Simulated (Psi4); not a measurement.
# BGeNH6 (SMILES B[NH][GeH3]): CAM-B3LYP/6-31G(d) (spherical functions), part 2 of 2

Psi4 1.11. Earlier steps stand in the parts before.

## Step 3: The distorted shape: the energy at CAM-B3LYP/6-31G(d) (spherical functions)

Contents of job.json:

```json
{
 "schema_name": "qcschema_input",
 "schema_version": 1,
 "molecule": {
  "schema_name": "qcschema_molecule",
  "schema_version": 2,
  "symbols": ["B", "N", "Ge", "H", "H", "H", "H", "H", "H"],
  "geometry": [-1.29719116, 0.2281523, -1.7138701, 0.31039885, 0.33700053, 0.36520658, 1.61147529, -2.40026776, 2.12132907, -1.94706797, -1.79423259, -2.50396459, -2.3604569, 3.11237893, -3.16491331, 0.83423094, 2.05910795, 0.99864278, 4.51485051, -2.31220653, 2.00473297, 0.571559, -4.76960638, 0.83253585, 0.76506696, -2.23888515, 4.89752572],
  "molecular_charge": 0,
  "molecular_multiplicity": 1,
  "fix_symmetry": "c1"
 },
 "driver": "energy",
 "model": {
  "method": "cam-b3lyp",
  "basis": "6-31G*"
 },
 "keywords": {
  "puream": true,
  "e_convergence": 1e-09,
  "d_convergence": 1e-08,
  "scf_type": "pk",
  "dft_radial_points": 99,
  "dft_spherical_points": 590
 }
}
```

The run is started by

```console
$ psi4 --qcschema job.json -n 1 --memory 2200MB
```

stdout:

```text
Psi4 1.11 release

   => Loading Basis Set <=

    Name: 6-31G*
    Role: ORBITAL
    Keyword: BASIS

         ---------------------------------------------------------
                                   SCF
                              RKS Reference
                        1 Threads,   2098 MiB Core
         ---------------------------------------------------------

  ==> Geometry <==

    Molecular point group: c1
    Full point group: C1

    Geometry (in Bohr), charge = 0, multiplicity = 1:

       Center              X                  Y                   Z               Mass
    ------------   -----------------  -----------------  -----------------  -----------------
         B           -2.360096175332     1.906461292493    -3.105987381486    11.009305360000
         N           -0.752506165332     2.015309522493    -1.026910701486    14.003074004430
         GE           0.548570274668    -0.721958767507     0.729211788514    73.921177761000
         H           -3.009972985332    -0.115923597507    -3.896081871486     1.007825032230
         H           -3.423361915332     4.790687922493    -4.557030591486     1.007825032230
         H           -0.228674075332     3.737416942493    -0.393474501486     1.007825032230
         H            3.451945494668    -0.633897537507     0.612615688514     1.007825032230
         H           -0.491346015332    -3.091297387507    -0.559581431486     1.007825032230
         H           -0.297838055332    -0.560576157507     3.505408438514     1.007825032230

  Running in c1 symmetry.

  Rotational constants: A =      1.06890  B =      0.12739  C =      0.11891 [cm^-1]
  Rotational constants: A =  32044.84966  B =   3819.11887  C =   3564.82574 [MHz]
  Nuclear repulsion =  175.843522406631990

  Charge       = 0
  Multiplicity = 1
  Electrons    = 50
  Nalpha       = 25
  Nbeta        = 25

  ==> Algorithm <==

  SCF Algorithm Type is PK.
  DIIS enabled.
  MOM disabled.
  Fractional occupation disabled.
  Guess Type is SAD.
  Energy threshold   = 1.00e-09
  Density threshold  = 1.00e-08
  Integral threshold = 1.00e-12

  ==> Primary Basis <==

  Basis Set: 6-31G*
    Blend: 6-31G*
    Number of shells: 36
    Number of basis functions: 72
    Number of Cartesian functions: 77
    Spherical Harmonics?: true
    Max angular momentum: 2

  ==> DFT Potential <==

   => LibXC <=

    Version 7.1.2

   => Composite Functional: CAM-B3LYP <=

    CAM-B3LYP Hyb-GGA Exchange-Correlation Functional

    Deriv               =              1
    GGA                 =           TRUE
    Meta                =          FALSE

    Exchange Hybrid     =           TRUE
    MP2 Hybrid          =          FALSE

   => Exchange Functionals <=

    0.3500         Becke 88 [omega = 0.3300]
    0.4600   Short-range recipe for B88 functional - erf [omega = 0.3300]

   => Exact (HF) Exchange <=

    0.4600            HF,LR [omega = 0.3300]
    0.1900               HF

   => Correlation Functionals <=

    0.1900   Vosko, Wilk & Nusair (VWN5)
    0.8100   Lee, Yang & Parr

   => LibXC Density Thresholds  <==

    XC_HYB_GGA_XC_CAM_B3LYP:  1.00E-14

   => Molecular Quadrature <=

    Radial Scheme          =       TREUTLER
    Pruning Scheme         =           NONE
    Nuclear Scheme         =       TREUTLER

    Blocking Scheme        =         OCTREE
    BS radius alpha        =              1
    Pruning alpha          =              1
    Radial Points          =             99
    Spherical Points       =            590
    Total Points           =         499965
    Total Blocks           =           3525
    Max Points             =            256
    Max Functions          =             71
    Weights Tolerance      =       1.00E-15

  ==> Integral Setup <==

  Using in-core PK algorithm.
   Calculation information:
      Number of atoms:                   9
      Number of AO shells:              36
      Number of primitives:             97
      Number of atomic orbitals:        77
      Number of basis functions:        72

      Integral cutoff                 1.00e-12
      Number of threads:                 1

  Performing in-core PK
  Using 10363518 doubles for integral storage.
  We computed 206744 shell quartets total.
  Whereas there are 222111 unique shell quartets.

  Computing range-separated integrals for PK
  We computed 206744 wK shell quartets total.
  Whereas there are 222111 wK unique shell quartets.

  ==> DiskJK: Disk-Based J/K Matrices <==

    J tasked:                  Yes
    K tasked:                  Yes
    wK tasked:                 Yes
    Omega:               3.300E-01
    Memory [MiB]:              750
    Schwarz Cutoff:          1E-12

  Cached 100.0% of DFT collocation blocks in 0.803 [GiB].

  Minimum eigenvalue in the overlap matrix is 1.3542081813E-02.
  Reciprocal condition number of the overlap matrix is 2.9104395299E-03.
    Using symmetric orthogonalization.

  ==> Pre-Iterations <==

  SCF Guess: Superposition of Atomic Densities via on-the-fly atomic UHF (no occupation information).

   -------------------------
    Irrep   Nso     Nmo
   -------------------------
     A         72      72
   -------------------------
    Total      72      72
   -------------------------

  ==> Iterations <==

                        Total Energy        Delta E     RMS |[F,P]|

   @RKS iter SAD: -2156.07575282357584   -2.15608e+03   0.00000e+00
   @RKS iter   1: -2158.51029844735422   -2.43455e+00   3.72578e-02 DIIS/ADIIS
   @RKS iter   2: -2157.28774529688508    1.22255e+00   5.72068e-02 DIIS/ADIIS
   @RKS iter   3: -2159.94086449257520   -2.65312e+00   2.73241e-03 DIIS/ADIIS
   @RKS iter   4: -2159.94873847091367   -7.87398e-03   5.85935e-04 DIIS/ADIIS
   @RKS iter   5: -2159.94970643432362   -9.67963e-04   1.39907e-04 DIIS/ADIIS
   @RKS iter   6: -2159.94974927451085   -4.28402e-05   6.86973e-05 DIIS
   @RKS iter   7: -2159.94976221282059   -1.29383e-05   7.12792e-06 DIIS
   @RKS iter   8: -2159.94976235344757   -1.40627e-07   9.81228e-07 DIIS
   @RKS iter   9: -2159.94976235874037   -5.29280e-09   2.48828e-07 DIIS
   @RKS iter  10: -2159.94976235896638   -2.26009e-10   3.14711e-08 DIIS
   @RKS iter  11: -2159.94976235897593   -9.54969e-12   4.83902e-09 DIIS
  Energy and wave function converged.

  ==> Post-Iterations <==

   Electrons on quadrature grid:
      Ntotal   =   49.9999977184 ; deviation = -2.282e-06

    Orbital Energies [Eh]
    ---------------------

    Doubly Occupied:

       1A   -398.820732     2A    -49.893436     3A    -44.419009
       4A    -44.418604     5A    -44.418557     6A    -14.409858
       7A     -6.853509     8A     -6.334968     9A     -4.508178
      10A     -4.506410    11A     -4.506132    12A     -1.314214
      13A     -1.311488    14A     -1.310953    15A     -1.308566
      16A     -1.308279    17A     -0.942763    18A     -0.654797
      19A     -0.600944    20A     -0.480176    21A     -0.447354
      22A     -0.436593    23A     -0.419035    24A     -0.359045
      25A     -0.316418

    Virtual:

      26A      0.047681    27A      0.061783    28A      0.087765
      29A      0.103852    30A      0.116802    31A      0.126783
      32A      0.153667    33A      0.196598    34A      0.215180
      35A      0.240821    36A      0.267592    37A      0.297353
      38A      0.318178    39A      0.446622    40A      0.483776
      41A      0.541885    42A      0.570431    43A      0.633941
      44A      0.634427    45A      0.660364    46A      0.768744
      47A      0.802437    48A      0.882253    49A      0.902282
      50A      0.951190    51A      0.982258    52A      1.066673
      53A      1.131690    54A      1.163828    55A      1.179113
      56A      1.197572    57A      1.332143    58A      1.346049
      59A      1.358234    60A      1.558228    61A      1.851170
      62A      1.875789    63A      1.901986    64A      2.241589
      65A      2.289581    66A      2.458096    67A      2.661764
      68A      3.369074    69A      3.404171    70A      3.487056
      71A      3.491096    72A      3.524527

    Final Occupation by Irrep:
              A
    DOCC [    25 ]
    NA   [    25 ]
    NB   [    25 ]

  @RKS Final Energy: -2159.94976235897593

   => Energetics <=

    Nuclear Repulsion Energy =            175.8435224066319904
    One-Electron Energy =               -3354.0115106391708650
    Two-Electron Energy =                1089.3221770281454610
    DFT Exchange-Correlation Energy =     -71.1039511545824325
    Empirical Dispersion Energy =           0.0000000000000000
    VV10 Nonlocal Energy =                  0.0000000000000000
    Total Energy =                      -2159.9497623589759314

Computation Completed

Properties will be evaluated at   0.000000,   0.000000,   0.000000 [a0]

Properties computed using the SCF density matrix

 Multipole Moments:

 ------------------------------------------------------------------------------------
     Multipole            Electronic (a.u.)      Nuclear  (a.u.)        Total (a.u.)
 ------------------------------------------------------------------------------------

 L = 1.  Multiply by 2.5417464519 to convert [e a0] to [Debye]
 Dipole X            :          4.1558677           -3.5130228            0.6428449
 Dipole Y            :         -5.0118178            4.6632027           -0.3486151
 Dipole Z            :          5.5134006           -4.6716789            0.8417217
 Magnitude           :                                                    1.1150235

 ------------------------------------------------------------------------------------

	total time  =         11 seconds =       0.18 minutes

    Psi4 run time: 0:00:11.37
```

The result, in JSON:

```text
{
 "driver": "energy",
 "model": {
  "method": "cam-b3lyp",
  "basis": "6-31G*"
 },
 "success": true,
 "return_result": -2159.949762358976,
 "properties": {
  "calcinfo_nbasis": 72,
  "calcinfo_nmo": 72,
  "calcinfo_nalpha": 25,
  "calcinfo_nbeta": 25,
  "calcinfo_natom": 9,
  "nuclear_repulsion_energy": 175.843522406632,
  "return_energy": -2159.949762358976,
  "scf_one_electron_energy": -3354.011510639171,
  "scf_two_electron_energy": 1089.3221770281455,
  "scf_xc_energy": -71.10395115458243,
  "scf_dipole_moment": [0.642844919332533, -0.3486150543148865, 0.8417217112365334],
  "scf_total_energy": -2159.949762358976,
  "scf_iterations": 11
 }
}
```

Wall time 13 s (1 thread of Intel Xeon 6975P-C (Granite Rapids), shared host); peak memory 1.2 GiB.

## Step 4: Summary of results

The summary covers parts 1 to 2.

Level: CAM-B3LYP/6-31G* (spherical functions).

| quantity | value |
| --- | --- |
| first shape: total energy | -2160.01764 Eh |
| first shape: dipole moment | 1.85 D |
| first shape: HOMO energy | -9.44 eV |
| first shape: LUMO energy | 1.54 eV |
| first shape: HOMO–LUMO gap | 10.98 eV |
| first shape: largest force on an atom | 0.178 eV/Å |
| distorted shape: total energy | -2159.94976 Eh |
| distorted shape: dipole moment | 2.83 D |
| distorted shape: HOMO energy | -8.61 eV |
| distorted shape: LUMO energy | 1.30 eV |
| distorted shape: HOMO–LUMO gap | 9.91 eV |
| energy change with the B1–H5 bond stretched from 1.199 to 1.799 Å | 1.847 eV |

In words: With the B1–H5 bond stretched from 1.199 to 1.799 Å the energy rises by 1.85 eV (178 kJ/mol). The first shape isn't relaxed at this level, so the change isn't measured from a minimum.
